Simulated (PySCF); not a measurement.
# C7H9N: runs on many settings, part 2 of 2

PySCF 2.14.0. Atoms count from 0.

### 4 Spin-spin couplings: PBE0/pcSseg-1 in methanol

Job settings and geometry (Å):

```
{"job": {"kind": "j", "xc": "PBE0", "basis": "pcSseg-1", "solvent": "methanol"}, "charge": 0, "multiplicity": 1}
C      2.397285    -0.863791    -0.622515
C      0.924985    -0.883467    -0.866461
C      0.007471    -0.161968    -0.200358
C      0.364147     0.787337     0.901620
C     -1.383018    -0.317703    -0.565216
C     -2.460878     0.277308    -0.023049
C     -2.490532     1.197839     1.034043
N     -2.609938     1.954409     1.891208
H      2.625178    -1.148008     0.405024
H      2.805432     0.133614    -0.787660
H      2.904235    -1.555184    -1.289733
H      0.587017    -1.546651    -1.652234
H      0.001449     1.787924     0.671097
H      1.437911     0.833603     1.050765
H     -0.104177     0.476237     1.834457
H     -1.566512    -1.009116    -1.379451
H     -3.447052     0.049646    -0.411446
```

With the program's defaults for keys left out, this is: PBE0/pcSseg-1 indirect spin-spin coupling, non-relativistic, IEF-PCM methanol.

Standard output:

```text
coarse grid: 14248 points
cycle   1  E = -326.3388583530  dE =  1.033e+00  |g| = 4.568e-01  |ddm| = 3.862e+00
cycle   2  E = -326.2778540962  dE =  6.100e-02  |g| = 7.127e-01  |ddm| = 1.067e+00
cycle   3  E = -326.3856920085  dE = -1.078e-01  |g| = 1.581e-01  |ddm| = 6.478e-01
cycle   4  E = -326.3913227844  dE = -5.631e-03  |g| = 3.160e-02  |ddm| = 1.298e-01
cycle   5  E = -326.3915408619  dE = -2.181e-04  |g| = 7.995e-03  |ddm| = 3.218e-02
cycle   6  E = -326.3915554833  dE = -1.462e-05  |g| = 2.270e-03  |ddm| = 8.038e-03
cycle   7  E = -326.3915565410  dE = -1.058e-06  |g| = 8.322e-04  |ddm| = 2.104e-03
final grid: 137800 points
cycle   8  E = -326.4391970918  dE = -5.901e-05  |g| = 8.155e-03  |ddm| = 5.218e-02
cycle   9  E = -326.4391964758  dE =  6.160e-07  |g| = 8.387e-03  |ddm| = 1.490e-02
cycle  10  E = -326.4392140022  dE = -1.753e-05  |g| = 1.456e-03  |ddm| = 7.358e-03
cycle  11  E = -326.4392145104  dE = -5.081e-07  |g| = 4.333e-04  |ddm| = 1.390e-03
cycle  12  E = -326.4392145459  dE = -3.552e-08  |g| = 1.777e-04  |ddm| = 4.357e-04
cycle  13  E = -326.4392145521  dE = -6.175e-09  |g| = 5.999e-05  |ddm| = 1.850e-04
cycle  14  E = -326.4392145529  dE = -8.182e-10  |g| = 1.043e-05  |ddm| = 5.012e-05
converged SCF energy = -326.4392145529

Indirect spin-spin couplings (Hz)
  i      j    bonds     total        FC       PSO       DSO        SD
  0 C    1 C    1     57.078    58.354    -1.460     0.183         -
  0 C    2 C    2     -1.736    -1.298    -0.418    -0.020         -
  0 C    3 C    3      3.465     3.571    -0.117     0.012         -
  0 C    4 C    3      6.293     6.179     0.174    -0.061         -
  0 C    5 C    4     -0.977    -1.053     0.130    -0.054         -
  0 C    6 C    5      0.886     0.885     0.029    -0.028         -
  0 C    7 N    6      0.269     0.308    -0.030     0.015    -0.024
  0 C    8 H    1    140.106   138.073     1.385     0.648         -
  0 C    9 H    1    139.941   137.902     1.391     0.647         -
  0 C   10 H    1    142.213   140.274     1.346     0.594         -
  0 C   11 H    2      1.061     1.330     0.039    -0.307         -
  0 C   12 H    4     -1.253    -1.191     0.139    -0.201         -
  0 C   13 H    4      0.214     0.127    -0.257     0.344         -
  0 C   14 H    4     -1.435    -1.374     0.123    -0.184         -
  0 C   15 H    4     -0.522    -0.490     0.185    -0.216         -
  0 C   16 H    5      0.963     0.990     0.204    -0.231         -
  1 C    2 C    1     99.903   108.760    -9.099     0.241         -
  1 C    3 C    2     -1.543    -1.153    -0.368    -0.022         -
  1 C    4 C    2     -3.714    -3.890     0.173     0.003         -
  1 C    5 C    3     12.960    12.212     0.818    -0.070         -
  1 C    6 C    4     -4.240    -4.250     0.048    -0.038         -
  1 C    7 N    5     -2.574    -1.403    -0.148     0.023    -1.047
  1 C    8 H    2    -11.912   -11.858     0.103    -0.157         -
  1 C    9 H    2    -12.157   -12.119     0.119    -0.157         -
  1 C   10 H    2     -5.002    -4.600    -0.217    -0.184         -
  1 C   11 H    1    161.183   160.268     0.057     0.858         -
  1 C   12 H    3      8.347     8.498     0.182    -0.333         -
  1 C   13 H    3      3.689     4.098    -0.482     0.073         -
  1 C   14 H    3      8.525     8.680     0.161    -0.316         -
  1 C   15 H    3      5.542     5.704    -0.291     0.129         -
  1 C   16 H    4     -3.452    -3.537     0.369    -0.284         -
  2 C    3 C    1     54.678    55.666    -1.232     0.244         -
  2 C    4 C    1     73.184    76.451    -3.537     0.270         -
  2 C    5 C    2     -6.752    -6.516    -0.229    -0.006         -
  2 C    6 C    3      5.745     5.769    -0.069     0.045         -
  2 C    7 N    4      1.535     1.044     0.020     0.015     0.457
  2 C    8 H    3      8.451     8.698    -0.218    -0.029         -
  2 C    9 H    3      8.653     8.898    -0.207    -0.039         -
  2 C   10 H    3      7.223     7.357     0.291    -0.425         -
  2 C   11 H    2     -5.241    -3.489    -1.461    -0.291         -
  2 C   12 H    2     -8.587    -8.610     0.010     0.013         -
  2 C   13 H    2     -4.300    -4.066    -0.188    -0.046         -
  2 C   14 H    2     -8.904    -8.944     0.026     0.013         -
  2 C   15 H    2     -1.248    -0.498    -0.610    -0.140         -
  2 C   16 H    3     10.413    10.586     0.236    -0.409         -
  3 C    4 C    2      0.257     0.426    -0.174     0.004         -
  3 C    5 C    3      2.849     2.905    -0.069     0.013         -
  3 C    6 C    4     -0.689    -0.693    -0.075     0.079         -
  3 C    7 N    5     -0.714    -0.820     0.104    -0.002     0.003
  3 C    8 H    4     -1.239    -1.253    -0.112     0.126         -
  3 C    9 H    4     -1.312    -1.320    -0.106     0.114         -
  3 C   10 H    4      0.681     0.753     0.250    -0.322         -
  3 C   11 H    3      6.635     6.829     0.289    -0.483         -
  3 C   12 H    1    142.696   140.638     1.258     0.800         -
  3 C   13 H    1    141.976   140.003     1.206     0.767         -
  3 C   14 H    1    142.520   140.456     1.266     0.797         -
  3 C   15 H    3      4.377     4.508     0.323    -0.453         -
  3 C   16 H    4     -0.948    -0.883     0.283    -0.348         -
  4 C    5 C    1    103.513   111.815    -8.522     0.219         -
  4 C    6 C    2     -5.982    -6.249     0.270    -0.003         -
  4 C    7 N    3     -3.356    -2.819     0.544     0.039    -1.120
  4 C    8 H    4     -4.580    -4.534     0.166    -0.212         -
  4 C    9 H    4     -4.739    -4.689     0.164    -0.214         -
  4 C   10 H    4     -0.332    -0.314     0.217    -0.235         -
  4 C   11 H    3      9.046     9.099    -0.214     0.161         -
  4 C   12 H    3      2.888     3.058    -0.202     0.032         -
  4 C   13 H    3      6.625     6.721     0.316    -0.412         -
  4 C   14 H    3      2.786     2.957    -0.184     0.013         -
  4 C   15 H    1    158.947   158.183    -0.132     0.897         -
  4 C   16 H    2     -9.083    -7.500    -1.202    -0.382         -
  5 C    6 C    1    104.912   107.237    -2.589     0.264         -
  5 C    7 N    2      4.802     3.230     0.475     0.068     1.029
  5 C    8 H    5      4.589     4.609     0.155    -0.175         -
  5 C    9 H    5      4.755     4.778     0.157    -0.179         -
  5 C   11 H    4     -3.227    -3.329     0.313    -0.212         -
  5 C   12 H    4     -1.909    -1.811    -0.217     0.119         -
  5 C   13 H    4      0.464     0.556     0.242    -0.333         -
  5 C   14 H    4     -2.098    -1.997    -0.202     0.101         -
  5 C   15 H    2     -3.912    -2.432    -1.165    -0.315         -
  5 C   16 H    1    171.566   169.932     0.761     0.873         -
  6 C    7 N    1    -38.972   -33.500     0.370    -0.016    -5.825
  6 C    8 H    6     -2.344    -2.329     0.062    -0.076         -
  6 C    9 H    6     -2.432    -2.417     0.066    -0.081         -
  6 C   11 H    5      1.678     1.696     0.154    -0.173         -
  6 C   12 H    5      0.856     0.801    -0.419     0.474         -
  6 C   13 H    5     -0.375    -0.338     0.157    -0.194         -
  6 C   14 H    5      0.948     0.899    -0.404     0.452         -
  6 C   15 H    3     13.806    13.786     0.425    -0.405         -
  6 C   16 H    2     -4.088    -3.811    -0.152    -0.126         -
  7 N    8 H    7     -0.779    -0.801    -0.029     0.042     0.009
  7 N    9 H    7     -0.811    -0.832    -0.031     0.044     0.008
  7 N   11 H    6      0.622     0.579    -0.092     0.096     0.039
  7 N   12 H    6      0.155     0.075     0.208    -0.076    -0.052
  7 N   13 H    6     -0.344    -0.391    -0.028     0.082    -0.007
  7 N   14 H    6      0.188     0.108     0.201    -0.074    -0.047
  7 N   15 H    4      0.587     0.458    -0.123     0.177     0.076
  7 N   16 H    3     -2.992    -2.892    -0.383     0.204     0.078
  8 H    9 H    2    -21.630   -21.540     2.442    -2.532         -
  8 H   10 H    2    -14.106   -13.939     2.567    -2.734         -
  8 H   11 H    3      5.760     6.124     1.857    -2.221         -
  8 H   12 H    5      2.426     2.571     0.822    -0.967         -
  8 H   13 H    5      0.208    -0.102    -1.688     1.998         -
  8 H   14 H    5      3.294     3.317    -0.099     0.076         -
  8 H   15 H    5      0.872     1.039     0.790    -0.956         -
  8 H   16 H    6     -2.308    -2.164     0.701    -0.845         -
  9 H   10 H    2    -14.319   -14.153     2.567    -2.733         -
  9 H   11 H    3      5.623     5.979     1.829    -2.185         -
  9 H   12 H    5      3.198     3.240     0.013    -0.055         -
  9 H   13 H    5      0.187    -0.128    -1.715     2.029         -
  9 H   14 H    5      2.806     2.952     0.795    -0.941         -
  9 H   15 H    5      0.909     1.073     0.778    -0.943         -
  9 H   16 H    6     -2.387    -2.243     0.704    -0.848         -
 10 H   11 H    3      7.153     7.128    -0.106     0.131         -
 10 H   13 H    5     -0.255    -0.117     0.957    -1.094         -
 11 H   12 H    4     -2.921    -2.627     1.352    -1.646         -
 11 H   13 H    4     -0.432    -0.045     1.387    -1.774         -
 11 H   14 H    4     -3.245    -2.951     1.344    -1.639         -
 11 H   15 H    4     -0.665    -1.019    -1.837     2.191         -
 11 H   16 H    5      1.467     1.553     0.579    -0.665         -
 12 H   13 H    2    -14.180   -14.121     2.217    -2.276         -
 12 H   14 H    2    -17.763   -17.818     2.090    -2.036         -
 12 H   15 H    4     -1.173    -0.888     1.260    -1.545         -
 12 H   16 H    5      0.567     0.778     0.981    -1.192         -
 13 H   14 H    2    -14.298   -14.241     2.226    -2.283         -
 13 H   15 H    4      0.839     1.113     1.489    -1.762         -
 13 H   16 H    5     -0.590    -0.335     1.320    -1.575         -
 14 H   15 H    4     -1.263    -0.976     1.273    -1.560         -
 14 H   16 H    5      0.637     0.851     0.991    -1.205         -
 15 H   16 H    3     10.495    10.746    -0.095    -0.155         -
```

Run time: 21 s. Hardware: 1 thread of AMD EPYC 9R45, shared host; peak memory 1.1 GiB.

The basis is not made for couplings: without tight functions at the nuclei these values are rough.

Beyond four bonds or across contacts, the largest of 1 Hz or more: C5–H9 4.8 Hz, C5–H8 4.6 Hz, H8–H14 3.3 Hz, H9–H12 3.2 Hz.

A choice of the couplings up to four bonds, sorted by the number of bonds, with means over like pairs; isotopes 13C, 1H, 15N:

```csv
pair,bonds,J (Hz),Fermi contact (Hz),dihedral (°)
C5–H16,1,171.6,169.9,–
C1–H11,1,161.2,160.3,–
C4–H15,1,158.9,158.2,–
C3–H12,1,142.4,140.4,–
C0–H8,1,140.8,138.7,–
C5–C6,1,104.9,107.2,–
C4–C5,1,103.5,111.8,–
C1–C2,1,99.9,108.8,–
C2–C4,1,73.2,76.5,–
H8–H9,2,-16.7,-16.5,–
H12–H13,2,-15.4,-15.4,–
C1–H8,2,-9.7,-9.5,–
C4–H16,2,-9.1,-7.5,–
C2–H12,2,-7.3,-7.2,–
C2–C5,2,-6.8,-6.5,–
C4–C6,2,-6.0,-6.2,–
C2–H11,2,-5.2,-3.5,–
C5–N7,2,4.8,3.2,–
C6–H15,3,13.8,13.8,180
C1–C5,3,13.0,12.2,179
H15–H16,3,10.5,10.7,0
C2–H16,3,10.4,10.6,-180
C4–H11,3,9.0,9.1,0
C2–H8,3,8.1,8.3,–
C1–H12,3,6.9,7.1,–
C3–H11,3,6.6,6.8,-180
C0–C4,3,6.3,6.2,-179
C1–C6,4,-4.2,-4.2,–
C1–H16,4,-3.5,-3.5,–
C5–H11,4,-3.2,-3.3,–
C4–H8,4,-3.2,-3.2,–
H11–H12,4,-2.2,-1.9,–
C2–N7,4,1.5,1.0,–
C5–H12,4,-1.2,-1.1,–
```

Means hide unlike values in this fixed geometry: C1–H8 from -12.2 to -5.0 Hz; C2–H12 from -8.9 to -4.3 Hz; C1–H12 from 3.7 to 8.5 Hz. They hold only if the pairs exchange fast.

The spin-dipole term was solved for some atoms only; pairs without it lack that part.

Quadrupole couplings from the field gradients of the same density:

```csv
atom,isotope,eQq/h (MHz),η
N7,14N,-4.051,0.10
```

### 5 Shielding tensors: wB97X/ANO-RCC-VDZP

The job, as its differences from that of step 4:

```diff
@@ -1,2 +1,2 @@
-{"job": {"kind": "j", "xc": "PBE0", "basis": "pcSseg-1", "solvent": "methanol"}, "charge": 0, "multiplicity": 1}
+{"job": {"kind": "nmr", "xc": "wB97X", "basis": "ANO-RCC-VDZP", "pop": false, "scf": {"aux": "def2-universal-jkfit"}}, "charge": 0, "multiplicity": 1}
 C      2.397285    -0.863791    -0.622515
```

With the program's defaults for keys left out, this is: GIAO wB97X/ANO-RCC-VDZP NMR shielding, non-relativistic, gas phase.

Standard output:

```text
final grid: 137800 points
cycle   1  E = -326.7933496318  dE =  1.451e+00  |g| = 5.083e-01  |ddm| = 5.730e+00
cycle   2  E = -326.7555493192  dE =  3.780e-02  |g| = 7.306e-01  |ddm| = 1.124e+00
cycle   3  E = -326.8684311735  dE = -1.129e-01  |g| = 4.648e-02  |ddm| = 5.474e-01
cycle   4  E = -326.8692101951  dE = -7.790e-04  |g| = 2.824e-02  |ddm| = 1.041e-01
cycle   5  E = -326.8694385540  dE = -2.284e-04  |g| = 7.252e-03  |ddm| = 3.423e-02
cycle   6  E = -326.8694592194  dE = -2.067e-05  |g| = 2.288e-03  |ddm| = 1.217e-02
cycle   7  E = -326.8694625720  dE = -3.353e-06  |g| = 9.455e-04  |ddm| = 5.413e-03
cycle   8  E = -326.8694631226  dE = -5.506e-07  |g| = 2.536e-04  |ddm| = 2.504e-03
cycle   9  E = -326.8694631631  dE = -4.049e-08  |g| = 1.093e-04  |ddm| = 6.639e-04
cycle  10  E = -326.8694631685  dE = -5.476e-09  |g| = 4.446e-05  |ddm| = 2.542e-04
cycle  11  E = -326.8694631693  dE = -7.137e-10  |g| = 2.164e-05  |ddm| = 8.447e-05
converged SCF energy = -326.8694631693

GIAO shielding tensors (ppm)
atom      isotropic    diamagn.    paramagn.     s11        s22        s33       span
  0 C      179.765     241.590     -61.825    170.641    178.690    189.965     19.324
  1 C       50.227     249.821    -199.594    -51.300     52.158    149.822    201.122
  2 C       51.209     251.916    -200.708    -59.597     49.100    164.123    223.721
  3 C      178.055     246.647     -68.592    171.199    180.768    182.198     10.999
  4 C       34.982     250.474    -215.491    -85.321     39.278    150.990    236.311
  5 C       99.406     249.411    -150.005      8.789    114.087    175.342    166.553
  6 C       76.444     259.886    -183.443    -37.692    -28.659    295.682    333.374
  7 N      -29.866     338.048    -367.914   -173.054   -137.957    221.415    394.469
  8 H       29.957      30.989      -1.032     25.579     29.149     35.144      9.566
  9 H       29.952      30.871      -0.919     25.624     29.029     35.204      9.579
 10 H       30.195      28.828       1.367     25.781     28.565     36.239     10.457
 11 H       25.575      34.476      -8.902     23.459     23.842     29.423      5.964
 12 H       29.495      34.917      -5.422     24.892     28.587     35.005     10.113
 13 H       29.702      34.743      -5.041     24.684     30.277     34.146      9.463
 14 H       29.538      34.883      -5.345     25.029     28.515     35.070     10.041
 15 H       24.937      33.398      -8.461     21.860     23.741     29.211      7.351
 16 H       26.632      28.147      -1.516     23.163     27.683     29.049      5.886
```

It took 34 s on 1 thread of AMD EPYC 9R45, shared host; peak memory 0.93 GiB.

Shifts follow as δ = σ(reference) − σ, with reference shieldings (ppm) from runs at the same level and on the same kind of geometry: 1H TMS 31.87, 13C TMS 192.6, 15N NH3 273.4. The references are single molecules in the gas phase, so shifts against H2O, NH3, PH3, H3PO4 or CFCl3 are not on the usual liquid scales and can be off by tens of ppm. Atoms listed in one row are averaged.

| atoms | environment | σ (ppm) | δ (ppm) |
| --- | --- | --- | --- |
| C4 | alkene CH | 35.0 | 157.7 |
| C1 | alkene CH | 50.2 | 142.4 |
| C2 | fully substituted alkene carbon | 51.2 | 141.4 |
| C6 | nitrile carbon | 76.4 | 116.2 |
| C5 | alkene CH | 99.4 | 93.2 |
| C3 | allylic methyl carbon | 178.1 | 14.6 |
| C0 | allylic methyl carbon | 179.8 | 12.9 |
| H15 | hydrogen on an alkene CH | 24.94 | 6.93 |
| H11 | hydrogen on an alkene CH | 25.57 | 6.29 |
| H16 | hydrogen on an alkene CH | 26.63 | 5.24 |
| H12, H13, H14 | hydrogen on an allylic methyl carbon | 29.58 | 2.29 |
| H8, H9, H10 | hydrogen on an allylic methyl carbon | 30.03 | 1.83 |
| N7 | nitrile nitrogen | -29.9 | 303.2 |

### 6 TDDFT and polarisability: CAM-B3LYP/def2-SVP in acetonitrile

The job, as its differences from that of step 5:

```diff
@@ -1,2 +1,2 @@
-{"job": {"kind": "nmr", "xc": "wB97X", "basis": "ANO-RCC-VDZP", "pop": false, "scf": {"aux": "def2-universal-jkfit"}}, "charge": 0, "multiplicity": 1}
+{"job": {"kind": "uv", "xc": "CAM-B3LYP", "basis": "def2-SVP", "solvent": "acetonitrile", "nstates": 12, "ntriplets": 5, "tda": true}, "charge": 0, "multiplicity": 1}
 C      2.397285    -0.863791    -0.622515
```

Level: TDA CAM-B3LYP/def2-SVP, vertical, IEF-PCM acetonitrile (non-equilibrium linear response), core orbitals frozen in the response.

Standard output:

```text
coarse grid: 14248 points
cycle   1  E = -326.3205787346  dE =  1.200e+00  |g| = 4.587e-01  |ddm| = 4.551e+00
cycle   2  E = -326.2801218949  dE =  4.046e-02  |g| = 6.696e-01  |ddm| = 9.286e-01
cycle   3  E = -326.3757362693  dE = -9.561e-02  |g| = 6.383e-02  |ddm| = 4.856e-01
cycle   4  E = -326.3766579028  dE = -9.216e-04  |g| = 3.154e-02  |ddm| = 9.225e-02
cycle   5  E = -326.3769099914  dE = -2.521e-04  |g| = 4.991e-03  |ddm| = 3.703e-02
cycle   6  E = -326.3769170509  dE = -7.059e-06  |g| = 1.723e-03  |ddm| = 7.358e-03
final grid: 137800 points
cycle   7  E = -326.4427183684  dE = -3.941e-05  |g| = 3.509e-03  |ddm| = 3.549e-02
cycle   8  E = -326.4427194743  dE = -1.106e-06  |g| = 2.998e-03  |ddm| = 7.210e-03
cycle   9  E = -326.4427216541  dE = -2.180e-06  |g| = 5.065e-04  |ddm| = 2.874e-03
cycle  10  E = -326.4427217031  dE = -4.903e-08  |g| = 2.732e-04  |ddm| = 6.151e-04
cycle  11  E = -326.4427217196  dE = -1.646e-08  |g| = 8.424e-05  |ddm| = 3.002e-04
cycle  12  E = -326.4427217217  dE = -2.058e-09  |g| = 2.472e-05  |ddm| = 9.799e-05
cycle  13  E = -326.4427217219  dE = -2.319e-10  |g| = 6.552e-06  |ddm| = 4.469e-05
converged SCF energy = -326.4427217219

Static polarisability (au): isotropic 115.868, principal 58.701 95.523 193.380

Singlet excitations
state   eV       nm        f      main configurations
  1   5.1581    240.4   1.06298   H->L 0.94
  2   6.4329    192.7   0.00018   H-2->L 0.58, H->L+1 0.31
  3   6.5526    189.2   0.00002   H->L+1 0.55, H-2->L 0.34
  4   6.9529    178.3   0.06303   H-1->L 0.62, H-3->L 0.20, H->L+2 0.09
  5   6.9799    177.6   0.01953   H-3->L 0.70, H-1->L 0.17
  6   7.5626    163.9   0.14473   H->L+2 0.74, H-2->L+1 0.08
  7   7.8104    158.7   0.00050   H-4->L 0.65, H-5->L 0.13
  8   7.9110    156.7   0.00156   H->L+3 0.67, H->L+4 0.21
  9   8.1145    152.8   0.00536   H-5->L 0.45, H-8->L 0.31, H-4->L 0.10
 10   8.2606    150.1   0.00723   H->L+4 0.66, H->L+3 0.26
 11   8.3536    148.4   0.04120   H-6->L 0.62, H-2->L+1 0.14
 12   8.5813    144.5   0.01065   H-8->L 0.49, H-5->L 0.21, H-7->L 0.11

Triplet excitations (Tamm-Dancoff, eV): 2.7637 4.6010 6.0243 6.3776 6.4230
```

Wall time 15 s (1 thread of AMD EPYC 9R45, shared host); peak memory 0.92 GiB.

This run: HOMO -7.79 eV, LUMO -0.49 eV; lowest singlet 5.16 eV.

### 7 Run by run: electronic excitations

Excitations and ground-state properties, with basis size and wall time:

```csv
run,lowest singlet (eV),brightest (eV),f,gap (eV),α (Å³),μ (D),functions,time
OPBE/6-31++G**,4.60,4.60,0.601,3.29,14.31,4.64,198,33 s
CAM-B3LYP/def2-SVP in acetonitrile,5.16,5.16,1.063,7.30,17.17,5.99,157,15 s
```

### 8 What came out

The summary covers parts 1 to 2.

| quantity | value |
| --- | --- |
| lowest singlet (OPBE/6-31++G**) | 4.60 eV (269 nm), f = 0.601 |
| lowest triplet | 2.70 eV |
| largest coupling of the table (PBE0/pcSseg-1) | 1J(C,H) C5–H16, 171.6 Hz |
| 13C shifts against TMS (wB97X/ANO-RCC-VDZP) | 157.7, 142.4, 141.4, 116.2, 93.2, 14.6, 12.9 ppm |
| 1H shifts against TMS (wB97X/ANO-RCC-VDZP, means over atoms taken as alike) | 6.93, 6.29, 5.24, 2.29, 1.83 ppm |
| 15N shifts against NH3 (wB97X/ANO-RCC-VDZP) | 303.2 ppm |
| range of the lowest singlet | 4.60 to 5.16 eV |
| property runs in this session | 5, of which 0 failed and 1 gave unsound results |

In words: Single values in the summary come from the first sound run of each kind (OPBE/6-31++G**; PBE0/pcSseg-1; wB97X/ANO-RCC-VDZP), which need not be the best level. The lowest singlet, at 4.60 eV, is HOMO→LUMO 0.93 and is bright. The lowest triplet lies 1.90 eV below the lowest singlet (triplets in Tamm-Dancoff, singlets in full TDDFT). In the run at PBE0/pcSseg-1, the largest coupling of the table is C5–H16, 171.6 Hz, of which the Fermi-contact term gives 169.9 Hz. Couplings across rotatable bonds belong to this one conformer; where others are populated, the observed values are averages. At wB97X/ANO-RCC-VDZP: The widest tensor belongs to N7: span 394 ppm, with a paramagnetic part of -368 ppm. The lowest singlet runs from 4.60 eV (OPBE/6-31++G**) to 5.16 eV (CAM-B3LYP/def2-SVP in acetonitrile), while the orbital gap spans 3.29 to 7.30 eV. Some runs use the Tamm-Dancoff approximation and others full TDDFT, which shifts states apart from functional and basis. The lowest state need not be the same one in every run. The runs solved for a few states only, so the brightest column depends on that window. Couplings from bases without tight functions are rough.
